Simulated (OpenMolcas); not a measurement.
# Pt⁴⁺ among point charges: CASSCF and CASPT2 levels and susceptibility

How does a field of 6 point charges split the states of Pt⁴⁺, and what χT follows?

Program: OpenMolcas 26.06. Level of theory: state-averaged CASSCF and CASPT2, spin-orbit coupling by RASSI with atomic mean-field integrals. These are calculated values, not measurements, unless marked.

### 1 The atom as given

```
Species                           : Pt⁴⁺ (platinum, Z = 78, 74 electrons)
Basis                             : ANO-RCC-VTZP [8s7p5d3f1g], 84 functions
Scalar Hamiltonian                : DKH2, point nucleus
Inactive shells                   : 1s 2s 2p 3s 3p 3d 4s 4p 4d 4f 5s 5p
Active space                      : 6 electrons in 5 orbitals (5d)
Some configurations of this space : 5d6
Orbitals                          : optimised for each spin and parity, averaged over all roots
```

Outer shells as boxes (Hund's rule):

5d6
```
5d [↑↓][↑ ][↑ ][↑ ][↑ ]
```

The ion sits among 6 point charges of -1.7 e arranged as a trigonal prism (D3h), 1.77 Å from the ion, with a polar angle of 44.7° against the regular 49.1°.

Each step is its own input file, run in one work folder so that later steps find the files of earlier ones. Labels, J, g values, rates, χT and fits are worked out afterwards by a script from the matrices that RASSI stores.

### 2 One- and two-electron integrals

File a.inp:

```
&GATEWAY
Coord
1

Pt 0.0 0.0 0.0
Basis=ANO-RCC-VTZP
Group=NoSym
NoMove
AngMom=0.0 0.0 0.0
AMFI
XField
6 Angstrom 0
1.244591 0.000000 1.258528 -1.700000
-0.622296 1.077848 1.258528 -1.700000
-0.622296 -1.077848 1.258528 -1.700000
1.244591 0.000000 -1.258528 -1.700000
-0.622296 1.077848 -1.258528 -1.700000
-0.622296 -1.077848 -1.258528 -1.700000
&SEWARD
```

Launch:

```bash
$ OMP_NUM_THREADS=1 MOLCAS_MEM=1689 MOLCAS_PROJECT=a pymolcas a.inp > a.log
```

What it wrote:

```text
Basis set label: PT.ANO-RCC...8S7P5D3F1G.

      Electronic valence basis set:
      ------------------
      Associated Effective Charge  78.000000 au
      Associated Actual Charge     78.000000 au
      Nuclear Model: Point charge

      Shell  nPrim  nBasis  Cartesian Spherical Contaminant
         s      24       8        X
         p      21       7        X
         d      15       5                 X
         f      11       3                 X
         g       4       1                 X
                  Relativistic Douglas-Kroll-Hess integrals:
                    - DKH order of Hamiltonian: 2
                    - DKH order of Properties : 0
                  Atomic mean-field integrals
```

### 3 Reference wave functions, quintets, 5 roots

File a.inp:

```
&RASSCF
FileOrb=start.orb
Symmetry=1
Spin=5
nActEl=6 0 0
Inactive=34
Ras2=5
CIRoot=5 5 1
SDav=5
CIMx=300
Iter=120 100
PrWF=0.3
OrbListing=Nothing
MaxOrb=0
>>> COPY $Project.JobIph JOB001
```

Launch:

```bash
$ OMP_NUM_THREADS=1 MOLCAS_MEM=1689 MOLCAS_PROJECT=a pymolcas a.inp > a.log
```

start.orb holds the contracted functions of the basis, ordered by shell, or the orbitals of the step before.

What it wrote, cut to the lines that bear on the results:

```text
[...]
      Number of active orbitals                  5
[...]
      Spin quantum number                      2.0
[...]
      Active orbitals                            5
[...]
      Number of CSFs                             5
      Number of root(s) required                 5
[...]
      Convergence after 11 iterations
[...]
      Natural orbitals and occupation numbers for root  1
      sym 1:   2.000000   1.000000   1.000000   1.000000   1.000000
      Natural orbitals and occupation numbers for root  2
      sym 1:   2.000000   1.000000   1.000000   1.000000   1.000000
      Natural orbitals and occupation numbers for root  3
      sym 1:   1.000000   1.000000   2.000000   1.000000   1.000000
::    RASSCF root number  1 Total energy: -18404.68044669
::    RASSCF root number  2 Total energy: -18404.68044669
::    RASSCF root number  3 Total energy: -18404.64228065
::    RASSCF root number  4 Total energy: -18404.60199236
::    RASSCF root number  5 Total energy: -18404.60199230
```

### 4 CASSCF: triplets, 45 roots

File a.inp:

```
&RASSCF
FileOrb=start.orb
Symmetry=1
Spin=3
nActEl=6 0 0
Inactive=34
Ras2=5
CIRoot=45 45 1
SDav=45
CIMx=300
Iter=120 100
PrWF=0.3
OrbListing=Nothing
MaxOrb=0
>>> COPY $Project.JobIph JOB002
```

What it wrote, cut to the lines that bear on the results:

```text
[...]
      Number of active orbitals                  5
[...]
      Spin quantum number                      1.0
[...]
      Active orbitals                            5
[...]
      Number of CSFs                            45
      Number of root(s) required                45
[...]
      Convergence after  7 iterations
[...]
      Natural orbitals and occupation numbers for root  1
      sym 1:   1.667933   1.947951   1.300280   0.358784   0.725052
      Natural orbitals and occupation numbers for root  2
      sym 1:   1.948191   0.358786   1.300466   0.725049   1.667507
      Natural orbitals and occupation numbers for root  3
      sym 1:   1.954486   0.549644   1.473113   0.549643   1.473115
::    RASSCF root number  1 Total energy: -18404.62377510
::    RASSCF root number  2 Total energy: -18404.62377509
::    RASSCF root number  3 Total energy: -18404.61178359
[...]
::    RASSCF root number 27 Total energy: -18404.50795224
::    RASSCF root number 28 Total energy: -18404.50795221
::    RASSCF root number 29 Total energy: -18404.49444746
::    RASSCF root number 30 Total energy: -18404.49206787
```

### 5 CASSCF: singlets, 50 roots

File a.inp:

```
&RASSCF
FileOrb=start.orb
Symmetry=1
Spin=1
nActEl=6 0 0
Inactive=34
Ras2=5
CIRoot=50 50 1
SDav=50
CIMx=300
Iter=120 100
PrWF=0.3
OrbListing=Nothing
MaxOrb=0
>>> COPY $Project.JobIph JOB003
```

What it wrote, cut to the lines that bear on the results:

```text
[...]
      Number of active orbitals                  5
[...]
      Spin quantum number                      0.0
[...]
      Active orbitals                            5
[...]
      Number of CSFs                            50
      Number of root(s) required                50
[...]
      Convergence after  7 iterations
[...]
      Natural orbitals and occupation numbers for root  1
      sym 1:   1.891947   0.126237   1.963631   0.126237   1.891947
      Natural orbitals and occupation numbers for root  2
      sym 1:   1.757745   1.950316   0.280207   0.860857   1.150876
      Natural orbitals and occupation numbers for root  3
      sym 1:   1.951128   0.860855   1.151136   0.280208   1.756672
::    RASSCF root number  1 Total energy: -18404.61044861
::    RASSCF root number  2 Total energy: -18404.58241307
::    RASSCF root number  3 Total energy: -18404.58241304
[...]
::    RASSCF root number 27 Total energy: -18404.45667918
::    RASSCF root number 28 Total energy: -18404.43956758
::    RASSCF root number 29 Total energy: -18404.43956757
::    RASSCF root number 30 Total energy: -18404.43829658
```

### 6 RASSI: spin-orbit coupling between the states

File a.inp:

```
&RASSI
NrOfJobIphs=3 5 45 50
1 2 3 4 5
1 2 3 4 5 6 7 8 9 10 11 12 13 14 15 16 17 18 19 20 21 22 23 24 25 26 27
28 29 30 31 32 33 34 35 36 37 38 39 40 41 42 43 44 45
1 2 3 4 5 6 7 8 9 10 11 12 13 14 15 16 17 18 19 20 21 22 23 24 25 26 27
28 29 30 31 32 33 34 35 36 37 38 39 40 41 42 43 44 45 46 47 48 49 50
IphNames
JOB001
JOB002
JOB003
EJob
SpinOrbit
DIPRint=1.0
SOCoupling=1000.0
Subsets=2
Property=9
'ANGMOM' 1 'ANGMOM' 2 'ANGMOM' 3 'MLTPL  1' 1 'MLTPL  1' 2 'MLTPL  1' 3
'AMFI' 1 'AMFI' 2 'AMFI' 3
SOProperty=3
'ANGMOM' 1 'ANGMOM' 2 'ANGMOM' 3
```

Launch:

```bash
$ OMP_NUM_THREADS=1 MOLCAS_MEM=1689 MOLCAS_PROJECT=a pymolcas a.inp > a.log
```

What it wrote, cut to the lines that bear on the results:

```text
SPIN-FREE ENERGIES:
  (Shifted by EMIN (a.u.) =     -18404.6804466866)
 SF State       Relative EMIN(au)   Rel lowest level(eV)    D:o, cm**(-1)      L_eff
     1             0.0000000000        0.0000000000              0.0000         2.0
     2             0.0000000013        0.0000000365              0.0003         2.0
     3             0.0381660334        1.0385506765           8376.4761         1.9
     6             0.0566715821        1.5421123109          12437.9746         3.4
     7             0.0566716004        1.5421128089          12437.9786         3.4
     8             0.0686631001        1.8684181379          15069.8086         4.5
     9             0.0693641374        1.8874943356          15223.6685         4.5
    51             0.0699980809        1.9047448153          15362.8030         4.8
     4             0.0784543296        2.1348510647          17218.7351         2.0
     5             0.0784543902        2.1348527145          17218.7484         2.0
[...]
Eigenvalues of complex Hamiltonian:
   -----------------------------------
  (Shifted by EMIN (a.u.) =     -18404.6804466866)
 SO State       Relative EMIN(au)   Rel lowest level(eV)    D:o, cm**(-1)     J-value
     1            -0.0415948262        0.0000000007              0.0000         1.6
     2            -0.0415948263        0.0000000000              0.0000         1.6
     3            -0.0318200749        0.2659845347           2145.3100         2.6
     4            -0.0317580416        0.2676725470           2158.9247         2.6
     5            -0.0247418407        0.4585930991           3698.8028         2.9
     6            -0.0247418396        0.4585931286           3698.8030         2.9
     7            -0.0233280320        0.4970647932           4009.0979         2.4
     8            -0.0158868972        0.6995483883           5642.2383         2.8
     9            -0.0158868945        0.6995484614           5642.2389         2.8
    10            -0.0035206990        1.0360497832           8356.3050         1.9
    11             0.0077460511        1.3426336727          10829.0709         3.5
[...]
```

Time for these steps: 47 s (1 thread of Intel Xeon Platinum 8259CL at 2.50GHz (Skylake/Cascade Lake), shared host).

States without spin-orbit coupling:

```csv
state,degeneracy,E (cm-1),free-ion L (%)
5E,2,0,D (100)
5A1,1,8376,D (100)
3E,2,12438,F (32)
3A2,1,15070,H (69)
3A1,1,15224,H (69)
1A1,1,15363,I (57)
5E,2,17219,D (100)
3A2,1,19036,F (41)
3E,2,19272,H (60)
1E,2,21516,I (79)
3E,2,21551,H (58)
3A2,1,21843,P (74)
3E,2,22085,G (50)
1A1,1,24203,G (70)
1A2,1,24234,G (70)
3E,2,25693,F (73)
3A1,1,26723,G (66)
1E,2,29217,I (81)
3E,2,29319,G (57)
3A2,1,29482,F (62)
3A1,1,29545,F (62)
3E,2,30209,G (48)
1A1,1,31289,D (37)
3E,2,31686,H (42)
```

With spin-orbit coupling:

| E (cm-1) | Degeneracy | Label | 2S+1 | g |
| --- | --- | --- | --- | --- |
| 0.0 | 2 | E | 5 | 0.00 0.00 11.65 |
| 2145 | 1 | A1 | 5 |  |
| 2159 | 1 | A2 | 5 |  |
| 3699 | 2 | E | 5 | 0.00 0.00 4.60 |
| 4009 | 1 | A1 | 3 |  |
| 5642 | 2 | E | 5 | 0.00 0.00 0.75 |
| 8356 | 1 | A2 | 5 |  |
| 10829 | 1 | A1 | 5 |  |
| 11248 | 2 | E | 5 | 0.00 0.00 6.15 |
| 11802 | 2 | E | 5 | 0.00 0.00 3.48 |
| 15263 | 1 | A1 | 3 |  |
| 15312 | 1 | A2 | 3 |  |
| 16361 | 1 | A1 | 5 |  |
| 18019 | 2 | E | 5 | 0.00 0.00 6.24 |
| 18033 | 2 | E | 3 | 0.00 0.00 3.25 |
| 19524 | 2 | E | 3 | 0.00 0.00 9.49 |
| 20504 | 1 | A1 | 3 |  |
| 20563 | 1 | A2 | 3 |  |
| 21347 | 2 | E | 5 | 0.00 0.00 5.99 |
| 22185 | 2 | E | 3 | 0.00 0.00 2.49 |
| 22221 | 1 | A1 | 5 |  |
| 22734 | 2 | E | 3 | 0.00 0.00 2.50 |
| 23442 | 1 | A2 | 3 |  |
| 23635 | 2 | E | 3 | 0.00 0.00 2.63 |

The table of states holds 24 of 67 computed; the rest, higher up, is left out. Labels of spin-orbit levels are those of the rotation subgroup (D3 for D3h). Principal g values are given for doublets only; a zero marks a field direction without first-order Zeeman splitting.

Powder χT (cm³ K/mol): 4.25 at 2 K, 4.25 at 5 K, 4.25 at 10 K, 4.26 at 20 K, 4.28 at 50 K, 4.32 at 100 K, 4.35 at 150 K, 4.39 at 200 K, 4.42 at 250 K, 4.46 at 300 K.

### 7 CASPT2: IPEA 0.25, imaginary shift 0.1 (closed shells correlated: 4f 5s 5p)

File a.inp:

```
>>> COPY JOB001 $Project.JobIph
&CASPT2
Multistate=5 1 2 3 4 5
NoMult
Frozen=23
IPEA=0.25
Imaginary=0.1
MaxIter=60
WThr=0.0 0.3 0.05
PrWF=0.5
NoMix
>>> COPY JOB002 $Project.JobIph
&CASPT2
Multistate=45 1 2 3 4 5 6 7 8 9 10 11 12 13 14 15 16 17 18 19 20 21 22
23 24 25 26 27 28 29 30 31 32 33 34 35 36 37 38 39 40 41 42 43 44 45
NoMult
Frozen=23
IPEA=0.25
Imaginary=0.1
MaxIter=60
WThr=0.0 0.3 0.05
PrWF=0.5
NoMix
>>> COPY JOB003 $Project.JobIph
&CASPT2
Multistate=50 1 2 3 4 5 6 7 8 9 10 11 12 13 14 15 16 17 18 19 20 21 22
23 24 25 26 27 28 29 30 31 32 33 34 35 36 37 38 39 40 41 42 43 44 45 46
47 48 49 50
NoMult
Frozen=23
IPEA=0.25
Imaginary=0.1
MaxIter=60
WThr=0.0 0.3 0.05
PrWF=0.5
NoMix
```

What it wrote, cut to the lines that bear on the results:

```text
[...]
      Active orbitals                            5
[...]
      E2 (Variational):          -0.5379549870
      Total energy:          -18405.2184016736
[...]
::    CASPT2 Root  1     Total energy: -18405.21840167
::    CASPT2 Root  2     Total energy: -18405.21847165
[...]
::    CASPT2 Root 27     Total energy: -18405.01957131
::    CASPT2 Root 28     Total energy: -18405.00330505
::    CASPT2 Root 29     Total energy: -18405.00306011
::    CASPT2 Root 30     Total energy: -18404.98815450
```

This run took 1.8 min in all on 1 thread of Intel Xeon Platinum 8259CL at 2.50GHz (Skylake/Cascade Lake), shared host.

SS-CASPT2: lowest energy less the reference's lowest, -0.5380 hartree; reference weights 0.915 to 0.934.

States without spin-orbit coupling:

```csv
state,degeneracy,E (cm-1),free-ion L (%)
5E,2,0,D (100)
5A1,1,8139,D (100)
3E,2,10411,F (32)
1A1,1,12748,I (57)
3A2,1,13325,H (69)
3A1,1,13438,H (69)
3A2,1,16847,F (41)
5E,2,17684,D (100)
3E,2,17812,H (60)
3E,2,17913,G (50)
1E,2,18804,I (79)
3E,2,19504,H (58)
3A2,1,19613,P (74)
1A1,1,20906,G (70)
1A2,1,20960,G (70)
3A1,1,22898,G (66)
3E,2,23309,F (73)
3E,2,26590,G (48)
1E,2,26727,I (81)
3E,2,26790,G (57)
1A1,1,27771,D (37)
1E,2,27917,D (38)
3A2,1,28614,F (62)
3A1,1,28674,F (62)
```

With spin-orbit coupling:

```
E (cm-1)  Degeneracy  Label  2S+1                g
       0           2      E     5  0.00 0.00 11.61
    1960           1     A1     5                 
    1970           1     A2     5                 
    2810           1     A1     3                 
    3160           2      E     5   0.00 0.00 4.77
    5240           2      E     5   0.00 0.00 0.88
    8100           1     A2     5                 
   10340           1     A1     5                 
   10410           2      E     5   0.00 0.00 5.72
   11410           2      E     5   0.00 0.00 3.48
   13860           1     A1     3                 
   13890           1     A2     3                 
   15260           1     A1     5                 
   16510           2      E     3   0.00 0.00 3.04
   17270           2      E     5   0.00 0.00 6.45
   17970           2      E     3   0.00 0.00 9.49
   19770           1     A1     3                 
   19810           1     A2     3                 
   19990           2      E     3   0.00 0.00 2.23
   20430           2      E     5   0.00 0.00 5.68
   20810           1     A1     3                 
   20860           2      E     3   0.00 0.00 2.41
   21300           1     A2     3                 
   21600           1     A1     3
```

Powder χT (cm³ K/mol): 4.21 at 2 K, 4.21 at 5 K, 4.22 at 10 K, 4.23 at 20 K, 4.25 at 50 K, 4.29 at 100 K, 4.33 at 150 K, 4.36 at 200 K, 4.40 at 250 K, 4.44 at 300 K.

### 8 The methods side by side

A. CASSCF
B. SS-CASPT2, IPEA 0.25, imaginary shift 0.1 (closed shells correlated: 4f 5s 5p)

```csv
method,ground state,first state of that spin (cm-1),first gap with spin-orbit (cm-1),χT at 300 K
A,5E,5A1 8376,2145.3,4.46
B,5E,5A1 8139,1961.7,4.44
```

### 9 What came out

| quantity | value |
| --- | --- |
| method | SS-CASPT2, IPEA 0.25, imaginary shift 0.1 (closed shells correlated: 4f 5s 5p) |
| spin-free ground state | 5E, 2-fold in its orbital part |
| first state of the same spin within the active space | 5A1 at 8140 cm⁻¹ |
| lowest level | 2-fold E, g = 0.00, 0.00, 11.61 |
| next level | 1961.7 cm⁻¹ |
| χT at 300 K | 4.44 cm³ K/mol |
| effective moment at 300 K | 5.96 μB |

Cost by method:

```csv
method,time of its own steps,time with the reference
A. CASSCF,47 s,47 s
"B. SS-CASPT2, IPEA 0.25, imaginary shift 0.1, +4f 5s 5p",1.8 min,2.5 min
```

Times are of one thread on a shared host.

In words: The spin-free ground state (5E) comes to 100 % from free-ion D terms and keeps the highest spin of the shell. χT at 300 K is 4.44, against 3.01 cm³ K/mol for the spin alone, so orbital moment adds to it. An active space of the d shell alone favours high spin; real ions in strong fields can be low spin. CASPT2 does not keep the components of a term degenerate, and the means are used. The field of point charges can differ much from that of real complexes. With metal d orbitals alone active, the gaps between spin states are rough; where two lie within a few thousand cm-1, their order is open. This is an electrostatic model: the charges have no orbitals.
